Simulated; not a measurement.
# C6H4F2 (1,2-difluorobenzene): PBE0/6-31G(d) (spherical functions)

What is the energy change on altering one bond length of C6H4F2 (1,2-difluorobenzene) at PBE0/6-31G* (spherical functions)? 

Program for the calculation: unnamed code.

44 further runs of the same task are left out: 44 set aside as unsound or not needed. Runs told in other sessions of the task aren't counted.

## (1) The structure to begin with

C6H4F2: 12 atoms, total charge 0, spin state singlet. SMILES: `Fc1ccccc1F`. Geometry: relaxed at PBE0-D4/def2-TZVP.

Bond lengths: F1–C2 1.332 Å, C2–C3 1.379 Å, C3–C4 1.388 Å, C4–C5 1.386 Å, C5–C6 1.388 Å, C2–C7 1.387 Å, C6–C7 1.379 Å, C7–F8 1.332 Å, C3–H9 1.083 Å, C4–H10 1.083 Å, C5–H11 1.083 Å, C6–H12 1.083 Å. Some angles: F1–C2–C3 120.4°, F1–C2–C7 119.2°, C3–C2–C7 120.4°, C2–C3–C4 119.4°, C3–C4–C5 120.2°, C4–C5–C6 120.2°, C5–C6–C7 119.4°, C2–C7–C6 120.4°, C2–C7–F8 119.2°, C6–C7–F8 120.4°.

## (2) A single-point energy at PBE0/6-31G(d) (spherical functions)

File input.yaml:

```yaml
crystal:
  periodic: [false, false, false]
  atoms:
    - {symbol: F, position_ang: [0.529800, -1.275780, 2.289700]}
    - {symbol: C, position_ang: [0.281210, -0.624590, 1.154620]}
    - {symbol: C, position_ang: [0.959140, 0.538320, 0.853380]}
    - {symbol: C, position_ang: [0.682690, 1.198640, -0.335280]}
    - {symbol: C, position_ang: [-0.266080, 0.692850, -1.210110]}
    - {symbol: C, position_ang: [-0.945740, -0.477280, -0.903200]}
    - {symbol: C, position_ang: [-0.667800, -1.130620, 0.279420]}
    - {symbol: F, position_ang: [-1.307580, -2.255390, 0.595380]}
    - {symbol: H, position_ang: [1.695040, 0.909930, 1.555870]}
    - {symbol: H, position_ang: [1.213360, 2.111870, -0.574460]}
    - {symbol: H, position_ang: [-0.482110, 1.207920, -2.137930]}
    - {symbol: H, position_ang: [-1.691930, -0.895860, -1.567390]}
basis:
  gaussian:
    orbitals: 6-31G_st_-spherical.json
hamiltonian:
  xc: {name: PBE0}
accuracy: high
output:
  orbitals: {seedname: orbitals}
```

The basis set 6-31G* is read from a file made from the Basis Set Exchange's data (not shown).

Command:

```sh
$ dft run input.yaml --threads 1 --pin off --max-ram 3480MiB --events-out events.jsonl --progress --plain --runs-dir runs
```

The program printed:

```text
Warning: RAYON_NUM_THREADS=1 ignored (pool sized by the plan → 1); use --threads N
Functional definition: PBE0
  name "PBE0"
  parameter a = 0.25
  parameter kappa = 0.804
  parameter beta = 0.06672455060314922
  exchange = (1 - a)*pbe_x(kappa = kappa, mu = beta*pi^2/3) + a*exact_x
  correlation = pbe_c(beta = beta)
2911 factors; integrals over basis functions are off by at most 7.6e-9 eV
mean field evaluation 1: about -11702.4704 eV, gradient 4.5e1 eV
mean field evaluation 2: about -11700.7659 eV, gradient 5.1e1 eV
mean field evaluation 4: about -11707.2068 eV, gradient 2.5e0 eV
mean field evaluation 8: about -11707.5853 eV, gradient 5.8e-1 eV
mean field evaluation 16: about -11707.5859 eV, gradient 4.0e-5 eV
mean field -11707.58587613 eV, -430.2458452611 hartree, gradient 4.1e-8 eV, S^2 0.000000; 0 other end points of the search recorded, 0 dependent functions left out
reference -11707.58587778 eV, -430.2458453217 hartree; 29, 29 occupied and 91, 91 virtual orbitals, 2911 factors
Total energy: -11707.58587778 eV, -430.2458453217 hartree
```

It took 9.9 s on 1 thread of Intel Xeon 6975P-C (Granite Rapids), shared host; peak memory 0.54 GiB.

## (3) The distorted shape at the same level

File job.yaml:

```yaml
crystal:
  periodic: [false, false, false]
  atoms:
    - {symbol: F, position_ang: [0.419402, -1.331528, 2.184314]}
    - {symbol: C, position_ang: [0.170812, -0.680338, 1.049234]}
    - {symbol: C, position_ang: [0.848742, 0.482572, 0.747994]}
    - {symbol: C, position_ang: [0.572292, 1.142892, -0.440666]}
    - {symbol: C, position_ang: [-0.376478, 0.637102, -1.315496]}
    - {symbol: C, position_ang: [-1.056138, -0.533028, -1.008586]}
    - {symbol: C, position_ang: [-0.778198, -1.186368, 0.174034]}
    - {symbol: F, position_ang: [-1.417978, -2.311138, 0.489994]}
    - {symbol: H, position_ang: [1.695040, 0.909930, 1.555870]}
    - {symbol: H, position_ang: [1.102962, 2.056122, -0.679846]}
    - {symbol: H, position_ang: [-0.592508, 1.152172, -2.243316]}
    - {symbol: H, position_ang: [-1.802328, -0.951608, -1.672776]}
basis:
  gaussian:
    orbitals: 6-31G_st_-spherical.json
total_charge: 0
hamiltonian:
  xc: {name: PBE0}
accuracy: high
output: {orbitals: {seedname: orbitals}}
```

The basis set 6-31G* is read from a file made from the Basis Set Exchange's data (not shown).

Command:

```sh
$ dft run job.yaml --threads 1 --pin off --max-ram 3480MiB --events-out events.jsonl --progress --plain --runs-dir runs
```

The program printed (excerpt; [...] marks lines left out):

```text
Warning: RAYON_NUM_THREADS=1 ignored (pool sized by the plan → 1); use --threads N
[... 7 set-up lines as earlier in the session ...]
2911 factors; integrals over basis functions are off by at most 1.3e-8 eV
mean field evaluation 1: about -11702.1105 eV, gradient 4.5e1 eV
mean field evaluation 2: about -11700.2635 eV, gradient 5.1e1 eV
mean field evaluation 4: about -11706.8693 eV, gradient 2.5e0 eV
mean field evaluation 8: about -11707.2396 eV, gradient 5.8e-1 eV
mean field evaluation 16: about -11707.2402 eV, gradient 2.0e-4 eV
mean field -11707.24016635 eV, -430.2331406609 hartree, gradient 5.0e-8 eV, S^2 0.000000; 0 other end points of the search recorded, 0 dependent functions left out
reference -11707.24016802 eV, -430.2331407225 hartree; 29, 29 occupied and 91, 91 virtual orbitals, 2911 factors
Total energy: -11707.24016802 eV, -430.2331407225 hartree
```

Wall time 9.9 s (1 thread of Intel Xeon 6975P-C (Granite Rapids), shared host); peak memory 0.55 GiB.

## (4) Outcome

At PBE0/6-31G* (spherical functions):

| quantity | value |
| --- | --- |
| first shape: total energy | -430.24585 Eh |
| first shape: HOMO energy | -6.97 eV |
| first shape: LUMO energy | -0.15 eV |
| first shape: HOMO–LUMO gap | 6.82 eV |
| distorted shape: total energy | -430.23314 Eh |
| distorted shape: HOMO energy | -6.99 eV |
| distorted shape: LUMO energy | -0.15 eV |
| distorted shape: HOMO–LUMO gap | 6.84 eV |
| energy change with the C3–H9 bond stretched from 1.083 to 1.246 Å | 0.346 eV |

**Reading.** With the C3–H9 bond stretched from 1.083 to 1.246 Å the energy rises by 0.35 eV (33.4 kJ/mol). The first shape isn't relaxed at this level, so the change isn't measured from a minimum.
